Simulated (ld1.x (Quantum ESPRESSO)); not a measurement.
# Pseudopotential generation for Se: PAW, PBEsol

Task: generate the file, and judge it by its errors in other configurations, its logarithmic derivatives, its ghosts and its cutoff.

The numbers are computed with ld1.x (Quantum ESPRESSO) 7.5 (PBEsol, scalar-relativistic, spin-unpolarised reference atom).

### Step 1. Starting point

Typed settings, in words:

* element: selenium (Se, Z = 34)
* type: PAW
* frozen core: [Ne]
* valence charge: 24
* reference configuration: 3s2 3p6 3d10 4s2 4p4
* partial waves: 3s (bound): rcut 0.85, rcutus 1.10 bohr; 4s (bound): rcut 0.85, rcutus 1.10 bohr; 3p (bound): rcut 0.80, rcutus 0.90 bohr; 4p (bound): rcut 0.80, rcutus 0.90 bohr; 3d (bound): rcut 1.10, rcutus 1.20 bohr; 3d channel at -3.35 Ry: rcut 1.10, rcutus 1.20 bohr
* local potential: all-electron potential smoothed inside 0.95 bohr (lloc = -1)
* core correction: Bessel-smoothed model core inside 0.75 bohr
* augmentation charge: PSQ, inside the norm-conserving radii

An earlier all-electron run gives the scale for the radii.

All-electron outer shells of the reference configuration (PBEsol, scalar-relativistic, ld1.x):

```json
{"shell": "2s", "level (eV)": "-1605.96", "outermost node (bohr)": "0.06", "outermost maximum (bohr)": "0.17"}
{"shell": "2p", "level (eV)": "-1412.93", "outermost node (bohr)": "–", "outermost maximum (bohr)": "0.13"}
{"shell": "3s", "level (eV)": "-213.09", "outermost node (bohr)": "0.24", "outermost maximum (bohr)": "0.50"}
{"shell": "3p", "level (eV)": "-152.76", "outermost node (bohr)": "0.21", "outermost maximum (bohr)": "0.50"}
{"shell": "3d", "level (eV)": "-53.12", "outermost node (bohr)": "–", "outermost maximum (bohr)": "0.45"}
{"shell": "4s", "level (eV)": "-17.29", "outermost node (bohr)": "0.70", "outermost maximum (bohr)": "1.51"}
{"shell": "4p", "level (eV)": "-6.51", "outermost node (bohr)": "0.74", "outermost maximum (bohr)": "1.80"}
```

### Step 2. Generation

Input file Se.in:

```
 &input
   title='Se', zed=34., rel=1, dft='PBESOL', iswitch=3,
   config='[Ar] 3d10 4s2 4p4',
   nld=3, rlderiv=1.30, eminld=-18.0, emaxld=5.0, deld=0.04
 /
 &inputp
   pseudotype=3, lpaw=.true., tm=.true., lloc=-1, rcloc=0.95,
   nlcc=.true., new_core_ps=.true., rcore=0.75,
   which_augfun='PSQ', rmatch_augfun_nc=.true.,
   file_pseudopw='Se.UPF', file_wfcaegen='ae.wfc', file_wfcncgen='nc.wfc', file_beta='beta', file_chi='chi', file_wfcusgen='us.wfc'
 /
6
3S  1  0   2.00   0.00  0.85  1.10  0.0
4S  2  0   2.00   0.00  0.85  1.10  0.0
3P  2  1   6.00   0.00  0.80  0.90  0.0
4P  3  1   4.00   0.00  0.80  0.90  0.0
3D  3  2  10.00   0.00  1.10  1.20  0.0
3D  3  2   0.00  -3.35  1.10  1.20  0.0
 &test
   configts(1)='3s2 3p6 3d10 4s2 4p4'
 /
```

Command:

```
$ ld1.x < Se.in > Se.out
```

What the program wrote to Se.out (without the banner and most projector matrices):

```text
     Program LD1 v.7.5
     --------------------------- All-electron run ----------------------------

     Se
     scalar relativistic calculation

     atomic number is 34.00
     dft =PBESOL   lsd =0 sic =0 latt =0  beta=0.20 tr2=1.0E-14
     Exchange-correlation= PBESOL
                           (   1   4  10   8   0   0   0)
     mesh =1211 r(mesh) =  99.34906 a.u. xmin = -7.00 dx = 0.01250
     1 Ry =  13.60569312 eV, c = 137.03599908

     n l     nl                  e(Ry)          e(Ha)          e(eV)
     1 0     1S 1( 2.00)      -918.3905      -459.1953    -12495.3394
     2 0     2S 1( 2.00)      -118.0358       -59.0179     -1605.9587
     2 1     2P 1( 6.00)      -103.8487       -51.9243     -1412.9329
     3 0     3S 1( 2.00)       -15.6618        -7.8309      -213.0903
     3 1     3P 1( 6.00)       -11.2273        -5.6137      -152.7552
     3 2     3D 1(10.00)        -3.9042        -1.9521       -53.1197
     4 0     4S 1( 2.00)        -1.2709        -0.6355       -17.2916
     4 1     4P 1( 4.00)        -0.4785        -0.2392        -6.5101

     final scf error:  7.0E-15 reached in  37 iterations

     Etot =   -4856.606378 Ry,   -2428.303189 Ha,  -66077.495998 eV

     Ekin =    4955.356302 Ry,    2477.678151 Ha,   67421.057162 eV
     Encl =  -11711.959396 Ry,   -5855.979698 Ha, -159349.325415 eV
     Eh   =    2072.227662 Ry,    1036.113831 Ha,   28194.093646 eV
     Exc  =    -172.230946 Ry,     -86.115473 Ha,   -2343.321391 eV

     normalization and overlap integrals

     s(1S/1S) =  1.000000  <r> =   0.0441  <r2> =    0.0026  r(max) =   0.0287
     s(2S/2S) =  1.000000  <r> =   0.1961  <r2> =    0.0453  r(max) =   0.1651
     s(2P/2P) =  1.000000  <r> =   0.1712  <r2> =    0.0359  r(max) =   0.1318
     s(3S/3S) =  1.000000  <r> =   0.5745  <r2> =    0.3801  r(max) =   0.5021
     s(3P/3P) =  1.000000  <r> =   0.5899  <r2> =    0.4084  r(max) =   0.5021
     s(3D/3D) =  1.000000  <r> =   0.6308  <r2> =    0.4982  r(max) =   0.4544
     s(4S/4S) =  1.000000  <r> =   1.7946  <r2> =    3.7050  r(max) =   1.5085
     s(4P/4P) =  1.000000  <r> =   2.2971  <r2> =    6.2421  r(max) =   1.7970

     ------------------------ End of All-electron run ------------------------

     --------------------- Generating PAW atomic setup --------------------

      Generating local potential from pseudized AE potential:
      Matching radius rcloc =   0.9500

      Local pseudo, rcloc= 0.950 Estimated cut-off energy=    27.23 Ry

      Computing core charge for nlcc:

       r > 0.76 : true rho core
      Core charge pseudized with two Bessel functions
      Integrated core pseudo-charge :   0.04
      Wfc-us  3S rcutus= 1.104  Estimated cut-off energy=    46.30 Ry
      Wfc-us  4S rcutus= 1.104  Estimated cut-off energy=    95.90 Ry
      Wfc-us  3P rcutus= 0.904  Estimated cut-off energy=   102.39 Ry
      Wfc-us  4P rcutus= 0.904  Estimated cut-off energy=   188.78 Ry
      Wfc-us  3D rcutus= 1.190  Estimated cut-off energy=    84.76 Ry
      Wfc-us  3D rcutus= 1.190  Estimated cut-off energy=    96.91 Ry

     Required augmentation: PSQ   radius:    1.200000

     Q pseudized with Bessel functions
     Expected ecutrho=     504.0011 due to l1=  1   l2=  2

     Estimated PAW energy = -852.988290 Ryd

     The PAW screened D coefficients
     2.60458     8.90226     0.00000     0.00000     0.00000     0.00000
     8.90226     5.91699     0.00000     0.00000     0.00000     0.00000
     0.00000     0.00000    -5.26923    -0.49744     0.00000     0.00000
     0.00000     0.00000    -0.49744    -0.62346     0.00000     0.00000
     0.00000     0.00000     0.00000     0.00000    -4.60659    -2.36935
     0.00000     0.00000     0.00000     0.00000    -2.36935    -1.21914

     The PAW descreened D coefficients (US)
     1.43734    -1.87032     0.00000     0.00000     0.00000     0.00000
    -1.87032    -6.25398     0.00000     0.00000     0.00000     0.00000
     0.00000     0.00000    -1.49786    -2.30260     0.00000     0.00000
     0.00000     0.00000    -2.30260    -2.48955     0.00000     0.00000
     0.00000     0.00000     0.00000     0.00000     7.46864     6.56801
     0.00000     0.00000     0.00000     0.00000     6.56801     3.65121

     ------------------- End of pseudopotential generation -------------------

     [... the all-electron block is printed once more ...]


     Computing logarithmic derivative in   1.30657
     Computing logarithmic derivative in   1.30657
     Computing the partial wave expansion
     R is outside the sphere for l=    0 j= 0.00
     R is outside the sphere for l=    0 j= 0.00
     R is outside the sphere for l=    1 j= 0.00
     R is outside the sphere for l=    1 j= 0.00
     R is outside the sphere for l=    2 j= 0.00
     R is outside the sphere for l=    2 j= 0.00

     ---------------------- Testing the pseudopotential ----------------------

     Se
     scalar relativistic calculation

     atomic number is 34.00   valence charge is 24.00
     dft = SLA  PW   PSX  PSC   lsd =0 sic =0 latt =0  beta=0.20 tr2=1.0E-14
     mesh =1211 r(mesh) =  99.34906 xmin = -7.00 dx = 0.01250

     n l     nl             e AE (Ry)        e PS (Ry)    De AE-PS (Ry)
     1 0     3S   1( 2.00)      -15.66185      -15.66145       -0.00040
     2 1     3P   1( 6.00)      -11.22730      -11.22693       -0.00038
     3 2     3D   1(10.00)       -3.90422       -3.90388       -0.00034
     2 0     4S   1( 2.00)       -1.27091       -1.27088       -0.00003
     3 1     4P   1( 4.00)       -0.47848       -0.47843       -0.00005

     eps = 8.5E-15  iter = 19

     Etot =   -4856.606378 Ry,   -2428.303189 Ha,  -66077.495998 eV
     Etotps =  -852.988154 Ry,    -426.494077 Ha,  -11605.495059 eV

     Ekin =     815.877015 Ry,     407.938508 Ha,   11100.572298 eV
     Encl =   -2117.543331 Ry,   -1058.771665 Ha,  -28810.644732 eV
     Ehrt =     620.910081 Ry,     310.455041 Ha,    8447.912020 eV
     Ecxc =    -172.231920 Ry,     -86.115960 Ha,   -2343.334646 eV
     (Ecc =      -0.028128 Ry,      -0.014064 Ha,      -0.382707 eV)

     ---------------------- End of pseudopotential test ----------------------
```

Run time: 4.9 s. Hardware: 1 thread, shared host. This counts the later configuration tests of the new file too.

All-electron and pseudo partial waves u(r) = r·R(r), from the program's wave files:

| r (bohr) | 4p AE | 4p PS |
| --- | --- | --- |
| 0.060 | 0.1460 | -0.0300 |
| 0.120 | 0.1809 | -0.1126 |
| 0.180 | 0.0712 | -0.2276 |
| 0.240 | -0.0797 | -0.3475 |
| 0.300 | -0.2062 | -0.4448 |
| 0.360 | -0.2840 | -0.4987 |
| 0.420 | -0.3117 | -0.4997 |
| 0.480 | -0.2976 | -0.4506 |
| 0.540 | -0.2528 | -0.3638 |
| 0.600 | -0.1875 | -0.2563 |
| 0.660 | -0.1100 | -0.1445 |
| 0.720 | -0.0266 | -0.0392 |
| 0.780 | 0.0580 | 0.0554 |
| 0.840 | 0.1406 | 0.1405 |
| 0.900 | 0.2191 | 0.2191 |
| 0.960 | 0.2922 | 0.2922 |
| 1.020 | 0.3591 | 0.3591 |
| 1.080 | 0.4194 | 0.4194 |
| 1.140 | 0.4731 | 0.4731 |
| 1.200 | 0.5204 | 0.5204 |
| 1.260 | 0.5614 | 0.5614 |
| 1.320 | 0.5966 | 0.5966 |
| 1.380 | 0.6262 | 0.6262 |
| 1.440 | 0.6507 | 0.6507 |
| 1.500 | 0.6704 | 0.6704 |
| 1.560 | 0.6857 | 0.6857 |

(Continued in part 2 of 2.)
